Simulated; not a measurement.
# AlBrH₂O: search for a transition state

Wanted: the transition state of a 1,1-elimination (form Br2–H3 and break Al1–Br2, Al1–H3). The guess is relaxed with those distances held, a saddle search follows, and vibrations and two downhill relaxations check it.

Computed with an electronic-structure code, Gaussian basis. Level: PBE0-D4, def2-SVP first, then def2-TZVP.

21 further runs of the same task are left out: 21 set aside as unsound or not needed.

### Step 1. The starting structure

The guess: 5 atoms, charge 0, spin multiplicity 1.

Atoms are counted from 1 here; the program's logs count them from 0.

Bond lengths: Al1–Br2 2.819 Å, Al1–O4 1.644 Å, O4–H5 0.948 Å. Angles: Br2–Al1–O4 176.4°, Al1–O4–H5 177.3°.

As a file:

```csv
atom,x (Å),y (Å),z (Å)
Al1,-0.22800,-0.17500,-0.08940
Br2,1.58100,-1.80480,-1.50900
H3,1.76220,-0.32930,-0.17170
O4,-1.27290,0.84570,0.66490
H5,-1.84230,1.46340,1.10510
```

Distances that are to change: Br2–H3 2.00 Å, Al1–Br2 2.82 Å, Al1–H3 2.00 Å.

### Step 2. Relaxing the guess with the reacting distances held

Contents of hold/in.yaml:

```yaml
crystal:
  periodic: [false, false, false]
  atoms:
    - {symbol: Al, position_ang: [-0.228000, -0.175000, -0.089400]}
    - {symbol: Br, position_ang: [1.581000, -1.804800, -1.509000]}
    - {symbol: H, position_ang: [1.762200, -0.329300, -0.171700]}
    - {symbol: O, position_ang: [-1.272900, 0.845700, 0.664900]}
    - {symbol: H, position_ang: [-1.842300, 1.463400, 1.105100]}
basis:
  gaussian: {orbitals: def2-SVP}
hamiltonian: {xc: pbe0, dispersion: d4}
relax: {f_tol: 0.08, max_steps: 120, escape_saddle: false, constraints: [{distance: [1, 2]}, {distance: [0, 1]}, {distance: [0, 2]}]}
```

No record of the launch command was kept for these runs.

The runs that follow: A starting Hessian; Saddle search in the small basis; Saddle search in triple zeta; Checking the order of the point; Relaxing after a step of 0.30 Å one way along the mode; Relaxing after a step of 0.30 Å the other way along the mode.

**Question.** What will these runs give? Wanted: imaginary mode; barrier from the start side; barrier from the end side; energy of the step; pairs that change; zero-point energy at the saddle.

**Answer**, as computed:

| quantity | value |
| --- | --- |
| imaginary mode | 840i cm⁻¹ |
| barrier from the start side | 269.2 kJ/mol |
| barrier from the end side | 54.8 kJ/mol |
| energy of the step | +214.4 kJ/mol |
| pairs that change | Br2–H3 formed, Al1–Br2 broken, Al1–H3 broken |
| zero-point energy at the saddle | 0.489 eV |

In words: One imaginary mode, 840i cm⁻¹, makes this a first-order saddle. It joins the planned start and end. At PBE0-D4/def2-TZVP the electronic barrier is 269.2 kJ/mol, about 109 kT at 298 K, and the step runs 214.4 kJ/mol uphill. These are plain relaxations, not an intrinsic reaction coordinate. Lower complexes than these ends may exist.

Time and hardware: 98 of the runs behind this (inputs of 2 to 5 atoms) needed 0.25 to 53 s of wall time each (median 1.8 s), on 2 threads (processor not recorded). Of these: PBE0-D4/def2-TZVP relaxation (2 runs, 2 to 3 atoms), 1.6 s each; PBE0-D4/def2-SVP (2 runs, 5 atoms), 26 to 29 s each; PBE0-D4/def2-TZVP vibrational analysis (5 runs, 2 to 5 atoms), 2.6 to 43 s each; PBE0-D4/def2-TZVP (2 runs, 5 atoms), 23 to 53 s each. This isn't a like-for-like benchmark. The program was a development build.
